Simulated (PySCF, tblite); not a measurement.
# C6H6P3−: geometry, infrared bands and NMR shifts

Wanted: the infrared bands and NMR shifts of C6H6P3− (`C=Cc1ppc(C=C)[p-]1`), by calculation.

Computed with tblite 0.8.0 and PySCF 2.14.0, with density-fitted response routines of our own, on a single molecule in the gas phase. Atoms count from 0, in the outputs and in this text.

**1. The starting structure**

15 atoms, charge -1, multiplicity 1; geometry from: force field or distance geometry start.

Bonds of the start (Å): C0–C1 1.31, C1–C2 1.47, C2–P3 1.94, P3–P4 2.22, P4–C5 1.74, C5–C6 1.46, C6–C7 1.32, C5–P8 1.66, P8–C2 1.52, C0–H9 1.11, C0–H10 1.08, C1–H11 1.09, C6–H12 1.07, C7–H13 1.07, C7–H14 1.10.

**2. Optimising the geometry with GFN2-xTB**

The job: settings as JSON, then the geometry in Å.

```
{"job": {"kind": "relax", "xc": "GFN2-xTB", "basis": "xTB"}, "charge": -1, "multiplicity": 1}
C     -3.047700     0.984900     0.016200
C     -2.747200    -0.285200     0.091000
C     -1.335400    -0.679700     0.090700
P     -1.003600    -2.582600     0.207800
P      1.217100    -2.565000     0.155900
C      1.659000    -0.883200     0.010300
C      2.839100    -0.026700    -0.087600
C      2.816100     1.290200    -0.174500
P      0.125700    -0.259300     0.014400
H     -4.138700     1.209700     0.037300
H     -2.330700     1.782900    -0.064300
H     -3.462500    -1.097200     0.182400
H      3.782000    -0.538900    -0.064900
H      3.751300     1.807300    -0.247200
H      1.871300     1.850900    -0.189400
```

Run with:

```sh
$ OMP_NUM_THREADS=1 python probes_run.py task.json out
```

One launch serves the whole session: the jobs run in the order shown.

The log of the run:

```text
step      E/eV     max force
  0    -637.91855   14.728
  1    -640.31540    7.332
  2    -641.38357    2.800
  3    -641.72467    2.314
  4    -642.11426    1.241
  5    -642.22478    1.133
  6    -642.32967    1.116
  7    -642.46187    0.890
  8    -642.52462    0.734
  9    -642.59659    0.610
 10    -642.63954    0.636
 11    -642.65867    0.302
 12    -642.66713    0.308
 13    -642.67512    0.341
 14    -642.68535    0.399
 15    -642.69625    0.283
 16    -642.70351    0.194
 17    -642.70970    0.229
 18    -642.71705    0.260
 19    -642.72557    0.318
 20    -642.73287    0.287
 21    -642.73769    0.197
 22    -642.74127    0.161
 23    -642.74480    0.177
 24    -642.74813    0.132
 25    -642.75076    0.124
 26    -642.75288    0.114
 27    -642.75497    0.146
 28    -642.75737    0.161
 29    -642.75998    0.134
 30    -642.76223    0.117
 31    -642.76388    0.101
 32    -642.76500    0.091
 33    -642.76592    0.097
 34    -642.76728    0.110
 35    -642.76912    0.123
 36    -642.77076    0.094
 37    -642.77170    0.077
 38    -642.77227    0.061
 39    -642.77278    0.072
 40    -642.77328    0.073
 41    -642.77358    0.038
 42    -642.77367    0.021
 43    -642.77370    0.017
 44    -642.77372    0.012
 45    -642.77373    0.008
```

The steps of the relaxation: (not every step is listed)

| step | energy from step 0 (eV) | largest force (eV/Å) |
| --- | --- | --- |
| 0 | 0.0000 | 14.7277 |
| 1 | -2.3968 | 7.3319 |
| 2 | -3.4650 | 2.7999 |
| 3 | -3.8061 | 2.3142 |
| 4 | -4.1957 | 1.2415 |
| 5 | -4.3062 | 1.1326 |
| 6 | -4.4111 | 1.1159 |
| 7 | -4.5433 | 0.8898 |
| 8 | -4.6061 | 0.7335 |
| 11 | -4.7401 | 0.3018 |
| 14 | -4.7668 | 0.3995 |
| 17 | -4.7912 | 0.2293 |
| 20 | -4.8143 | 0.2874 |
| 23 | -4.8263 | 0.1767 |
| 26 | -4.8343 | 0.1138 |
| 29 | -4.8414 | 0.1340 |
| 32 | -4.8465 | 0.0908 |
| 35 | -4.8506 | 0.1227 |
| 38 | -4.8537 | 0.0611 |
| 40 | -4.8547 | 0.0728 |
| 41 | -4.8550 | 0.0377 |
| 42 | -4.8551 | 0.0215 |
| 43 | -4.8551 | 0.0173 |
| 44 | -4.8552 | 0.0117 |
| 45 | -4.8552 | 0.0076 |

Distances of close pairs at the start and the end, largest changes first:

| bond | before (Å) | after (Å) | change (Å) |
| --- | --- | --- | --- |
| C2–P8 | 1.522 | 1.751 | +0.229 |
| C2–P3 | 1.935 | 1.758 | -0.177 |
| P3–P4 | 2.221 | 2.077 | -0.145 |
| C5–P8 | 1.655 | 1.751 | +0.096 |
| C0–H9 | 1.114 | 1.079 | -0.035 |
| C0–C1 | 1.307 | 1.333 | +0.025 |
| C1–C2 | 1.466 | 1.442 | -0.024 |
| C7–H14 | 1.099 | 1.079 | -0.020 |

The end geometry stands in the next job.

**3. Infrared spectrum with GFN2-xTB**

The job: settings as JSON, then the geometry in Å.

```
{"job": {"kind": "ir", "xc": "GFN2-xTB", "basis": "xTB"}, "charge": -1, "multiplicity": 1}
C     -3.174837     0.823511     0.031690
C     -2.673557    -0.409078     0.106420
C     -1.273635    -0.755304     0.090677
P     -0.880141    -2.465257     0.202707
P      1.191230    -2.335777     0.133123
C      1.360662    -0.590656     0.001825
C      2.704445    -0.072471    -0.074702
C      3.041794     1.212665    -0.178842
P     -0.030727     0.471784    -0.034380
H     -4.237318     1.013013     0.048994
H     -2.525189     1.680795    -0.049418
H     -3.350682    -1.254537     0.187426
H      3.486150    -0.825909    -0.041760
H      4.071163     1.533337    -0.231932
H      2.286229     1.981875    -0.213740
```

The log of the run:

```text
mode    cm-1     km/mol
  1      65.9      0.00
  2      67.8      0.03
  3     135.1      1.31
  4     139.1      1.09
  5     182.3      0.00
  6     214.7      0.70
  7     333.9      0.02
  8     335.5      0.31
  9     337.2      0.14
 10     339.3      0.82
 11     438.5      3.76
 12     457.5      5.57
 13     588.7      0.78
 14     617.2      0.77
 15     632.9      0.50
 16     643.6      0.06
 17     645.3      0.14
 18     814.6      0.63
 19     816.0     30.84
 20     920.7      2.16
 21     951.9      4.60
 22     994.0      0.01
 23     995.1     16.91
 24    1028.7      0.04
 25    1047.0      1.74
 26    1190.8     63.88
 27    1216.8     13.55
 28    1295.0      2.81
 29    1296.7      4.50
 30    1401.3     36.94
 31    1403.3     15.87
 32    1635.6    111.46
 33    1636.3     40.70
 34    3000.5     44.78
 35    3000.9     33.79
 36    3063.2     88.74
 37    3064.2     79.65
 38    3092.8    126.15
 39    3094.0     49.51
```

The strongest bands and the atoms that carry them (share of the mass-weighted mode):

| cm⁻¹ | km/mol | atoms |
| --- | --- | --- |
| 1191 | 63.9 | C5 26 %, C2 25 %, C6 12 %, C1 11 % |
| 1636 | 111.5 | C6 30 %, C7 25 %, C1 19 %, C0 16 % |
| 1636 | 40.7 | C1 30 %, C0 25 %, C6 20 %, C7 16 % |
| 3000 | 44.8 | H11 65 %, H12 27 % |
| 3063 | 88.7 | H13 74 %, H14 20 % |
| 3064 | 79.7 | H9 74 %, H10 20 % |
| 3093 | 126.2 | H14 69 %, H13 16 % |
| 3094 | 49.5 | H10 69 %, H9 16 % |

**4. Shielding tensors: PBE0/pcSseg-1**

The job, as its differences from that of step 3:

```diff
@@ -1,2 +1,2 @@
-{"job": {"kind": "ir", "xc": "GFN2-xTB", "basis": "xTB"}, "charge": -1, "multiplicity": 1}
+{"job": {"kind": "nmr", "xc": "PBE0", "basis": "pcSseg-1"}, "charge": -1, "multiplicity": 1}
 C     -3.174837     0.823511     0.031690
```

Level: GIAO PBE0/pcSseg-1 NMR shielding, non-relativistic, gas phase.

The log of the run:

```text
coarse grid: 15112 points
cycle   1  E = -1255.4679867429  dE =  1.324e+00  |g| = 4.809e-01  |ddm| = 4.266e+00
cycle   2  E = -1255.4264826405  dE =  4.150e-02  |g| = 6.237e-01  |ddm| = 1.541e+00
cycle   3  E = -1255.5332907946  dE = -1.068e-01  |g| = 1.551e-01  |ddm| = 9.456e-01
cycle   4  E = -1255.5400368405  dE = -6.746e-03  |g| = 3.562e-02  |ddm| = 2.216e-01
cycle   5  E = -1255.5403218323  dE = -2.850e-04  |g| = 1.855e-02  |ddm| = 7.761e-02
cycle   6  E = -1255.5404332794  dE = -1.114e-04  |g| = 3.266e-03  |ddm| = 3.212e-02
cycle   7  E = -1255.5404355526  dE = -2.273e-06  |g| = 1.775e-03  |ddm| = 7.353e-03
final grid: 135264 points
cycle   8  E = -1255.5964601699  dE = -1.410e-05  |g| = 1.108e-02  |ddm| = 3.513e-02
cycle   9  E = -1255.5963902492  dE =  6.992e-05  |g| = 1.855e-02  |ddm| = 3.300e-02
cycle  10  E = -1255.5964948741  dE = -1.046e-04  |g| = 2.261e-03  |ddm| = 2.399e-02
cycle  11  E = -1255.5964966577  dE = -1.784e-06  |g| = 2.828e-04  |ddm| = 3.794e-03
cycle  12  E = -1255.5964966764  dE = -1.870e-08  |g| = 1.638e-04  |ddm| = 5.814e-04
cycle  13  E = -1255.5964966821  dE = -5.732e-09  |g| = 8.033e-05  |ddm| = 2.508e-04
cycle  14  E = -1255.5964966840  dE = -1.856e-09  |g| = 2.259e-05  |ddm| = 1.224e-04
cycle  15  E = -1255.5964966841  dE = -1.537e-10  |g| = 7.611e-06  |ddm| = 3.710e-05
converged SCF energy = -1255.5964966841

GIAO shielding tensors (ppm)
atom      isotropic    diamagn.    paramagn.     s11        s22        s33       span
  0 C       86.266     256.348    -170.082     -6.187    111.135    153.850    160.037
  1 C       34.824     250.316    -215.493    -79.902     42.878    141.495    221.398
  2 C      -15.355     267.229    -282.584   -146.783    -17.938    118.656    265.439
  3 P        3.801     970.421    -966.620   -270.693    -44.831    326.927    597.620
  4 P        3.850     970.418    -966.567   -270.793    -44.718    327.062    597.855
  5 C      -15.343     267.228    -282.570   -146.790    -17.895    118.658    265.448
  6 C       34.829     250.307    -215.479    -79.928     42.902    141.513    221.441
  7 C       86.227     256.347    -170.120     -6.244    111.107    153.818    160.062
  8 P       72.833     972.724    -899.892   -206.549     17.121    407.926    614.475
  9 H       27.386      28.415      -1.029     25.432     25.730     30.996      5.564
 10 H       25.345      34.174      -8.829     21.191     25.525     29.320      8.129
 11 H       24.378      30.497      -6.119     21.444     22.333     29.357      7.913
 12 H       24.379      30.494      -6.115     21.450     22.335     29.353      7.903
 13 H       27.384      28.414      -1.030     25.430     25.728     30.993      5.563
 14 H       25.341      34.169      -8.828     21.184     25.522     29.317      8.132
```

Wall time 37 s (1 thread of Arm Neoverse V1, shared host); peak memory 0.93 GiB.

Shifts follow as δ = σ(reference) − σ, with reference shieldings (ppm) from runs at the same level and on the same kind of geometry: 1H TMS 31.72, 13C TMS 186.9, 31P H3PO4 318.4. The references are single molecules in the gas phase. Atoms listed in one row are averaged.

| atoms | environment | σ (ppm) | δ (ppm) |
| --- | --- | --- | --- |
| C2, C5 | substituted aromatic carbon | -15.3 | 202.3 |
| C1, C6 | alkene CH | 34.8 | 152.1 |
| C0, C7 | terminal =CH2 carbon | 86.2 | 100.7 |
| H11, H12 | hydrogen on an alkene CH | 24.38 | 7.34 |
| H10, H14 | hydrogen on a terminal =CH2 carbon | 25.34 | 6.37 |
| H9, H13 | hydrogen on a terminal =CH2 carbon | 27.38 | 4.33 |
| P3, P4 | phosphorus bonded to C, P, in a 5-membered ring | 3.8 | 314.5 |
| P8 | phosphorus bonded to 2 C, in a 5-membered ring | 72.8 | 245.5 |

Charges from the same density, by scheme (e):

| atoms | Mulliken | IAO | Hirshfeld | ESP fit |
| --- | --- | --- | --- | --- |
| C0, C7 | -0.20 | -0.38 | -0.16 | -0.39 |
| C1, C6 | -0.08 | -0.11 | -0.07 | -0.21 |
| C2, C5 | -0.68 | -0.46 | -0.15 | 0.20 |
| P3, P4 | 0.02 | -0.03 | -0.15 | -0.32 |
| P8 | 0.38 | 0.20 | -0.03 | -0.32 |

Mayer bond orders: C0–C1 1.88, C1–C2 1.13, C2–P3 1.24, P3–P4 1.35, P4–C5 1.24, C5–C6 1.13, C6–C7 1.88, C5–P8 1.24, P8–C2 1.24.

Ring of atoms C2, P3, P4, C5, P8: NICS(0) -8.6, NICS(1) -10.2, NICS(1)zz -21.9 ppm.

**5. Results**

| quantity | value |
| --- | --- |
| strongest single infrared mode (GFN2-xTB) | 3093 cm⁻¹, 126 km/mol |
| zero-point energy (GFN2-xTB) | 61.7 kcal/mol |
| 13C shifts against TMS (PBE0/pcSseg-1, means over atoms taken as alike) | 202.3, 152.1, 100.7 ppm |
| 1H shifts against TMS (PBE0/pcSseg-1, means over atoms taken as alike) | 7.34, 6.37, 4.33 ppm |
| 31P shifts against H3PO4 (PBE0/pcSseg-1, means over atoms taken as alike) | 314.5, 245.5 ppm |

In words: The optimisation took 45 steps and gained 4.855 eV; among the bonded pairs, C2–P8 changed most, from 1.522 to 1.751 Å. No mode is imaginary among the 39: a minimum at this level. Unscaled tight-binding wavenumbers are off by several per cent, some by more. Its intensities can rank the bands wrongly. NICS(1)zz of -22 ppm above the planar ring from C2 marks a diatropic (aromatic) ring current.
